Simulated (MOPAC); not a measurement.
# How the settings of MOPAC move a run on BeSnP$_{2}$

Simulated with MOPAC 23.2.5. This is a test of settings. The cell was built from a prototype and was relaxed with r2SCAN in plane waves (unnamed code). It may be hypothetical. All runs are without spin polarisation.

The symmetry is R3m (No. 160, trigonal); conventional cell a = 3.838 Å, c = 18.903 Å, 20.09 Å³ an atom. Be has 4 P at 2.24–2.25 Å; Sn has 4 P at 2.46–2.51 Å; P has 3 Be at 2.25 Å and 1 Sn at 2.46 Å; P has 1 Be at 2.24 Å and 3 Sn at 2.51 Å.

The base run uses PM7 on a cluster of 108 atoms.

```
PM7 1SCF GRADIENTS AUX(PRECISION=6) THREADS=1
crystal as a cluster of 3x3x1 conventional cells

Be 3.837706 1 2.215701 1 -6.170499 1
Sn 1.918853 1 1.107850 1 -3.294433 1
P 1.918853 1 1.107850 1 -5.753880 1
P 1.918853 1 1.107850 1 -14.710155 1
Be 1.918853 1 5.539252 1 -6.170499 1
Sn -0.000000 1 4.431401 1 -3.294433 1
P -0.000000 1 4.431401 1 -5.753880 1
P -0.000000 1 4.431401 1 -14.710155 1
Be 1.918853 1 3.323551 1 -18.772170 1
Sn -0.000000 1 2.215701 1 -15.896103 1
P -0.000000 1 2.215701 1 -18.355550 1
P -0.000000 1 2.215701 1 -8.409320 1
Be 1.918853 1 1.107850 1 -12.471334 1
Sn 0.000000 1 -0.000000 1 -9.595268 1
P 0.000000 1 -0.000000 1 -12.054715 1
P 0.000000 1 -0.000000 1 -2.108484 1
Be -0.000000 1 8.862803 1 -6.170499 1
Sn -1.918853 1 7.754952 1 -3.294433 1
P -1.918853 1 7.754952 1 -5.753880 1
P -1.918853 1 7.754952 1 -14.710155 1
Be 0.000000 1 6.647102 1 -18.772170 1
Sn -1.918853 1 5.539252 1 -15.896103 1
[... 72 lines left out ...]
P 5.756559 1 5.539252 1 -18.355550 1
P 5.756559 1 5.539252 1 -8.409320 1
Be 7.675412 1 4.431401 1 -12.471334 1
Sn 5.756559 1 3.323551 1 -9.595268 1
P 5.756559 1 3.323551 1 -12.054715 1
P 5.756559 1 3.323551 1 -2.108484 1
Be -0.000000 1 -0.000000 1 -18.772170 1
Sn 3.837706 1 8.862803 1 -15.896103 1
P 3.837706 1 8.862803 1 -18.355550 1
P 3.837706 1 8.862803 1 -8.409320 1
Be 5.756559 1 7.754952 1 -12.471334 1
Sn 3.837706 1 6.647102 1 -9.595268 1
P 3.837706 1 6.647102 1 -12.054715 1
P 3.837706 1 6.647102 1 -2.108484 1
Tv -5.756559 1 9.970653 1 -0.000000 1
Tv 11.513118 1 0.000000 1 0.000000 1
Tv 0.000000 1 -0.000000 1 -18.902506 1
```

Command: `mopac run.mop`. It took 16 s on 1 thread of Arm Neoverse V2 (shared host), peak memory 0.12 GiB.

It converged with a gap of 5.36 eV. MOPAC's gap is a Hartree-Fock orbital gap, usually far wider than a measured one, and its energy is the heat of formation.

Each further run moved one setting: CUTOFP (reach of the lattice sums in Å); method (Hamiltonian); cluster (size of the cluster in conventional cells). Changes are from the base run, which isn't itself converged in every setting; energies of another Hamiltonian, functional, basis or charge aren't compared.

| setting | how it ended | gap change (eV) | energy change (meV/atom) | time (s) |
| --- | --- | --- | --- | --- |
| CUTOFP = 10 | converged | 0.21 | -36.4 | 7.1 |
| method = MNDOD | refused | – | – | 0.04 |
| method = MNDO | converged | -2.30 | – | 22 |
| method = RM1 | refused | – | – | 0.04 |
| method = PM8 (poor on purpose) | refused | – | – | 0.04 |
| cluster = 1x1x1 (poor on purpose) | refused | – | – | 0.04 |

With method = MNDOD nothing was computed: the Hamiltonian has no parameters for an element here. With method = RM1 nothing was computed: the Hamiltonian has no parameters for an element here. With method = PM8 nothing was computed: the Hamiltonian has no parameters for an element here. With cluster = 1x1x1 nothing was computed: the program stopped at its input check.

The end of the log, shortened, for method = MNDOD:

```
 Be: (MNDO): M.J.S. DEWAR, H.S. RZEPA, J. AM. CHEM. SOC., 100, 777, (1978)
  P: (MNDO/d): W.THIEL AND A.A.VOITYUK, J. PHYS. CHEM., 100, 616 (1996)
 DATA ARE NOT AVAILABLE FOR ELEMENT NO. 50
          SOME ELEMENTS HAVE BEEN SPECIFIED FOR WHICH
          NO PARAMETERS ARE AVAILABLE.  CALCULATION STOPPED.
          Parameters for some elements are missing
           Empirical Formula: Be27 Sn27 P54  =   108 atoms
 *     Error and normal termination messages reported in this calculation     *
 * Parameters for some elements are missing                                   *
 * JOB ENDED NORMALLY                                                         *
 TOTAL JOB TIME:             0.01 SECONDS
 == MOPAC DONE ==
```

No spin-orbit coupling is included; it can move band edges with weight on the heavy atoms by tenths of an eV.
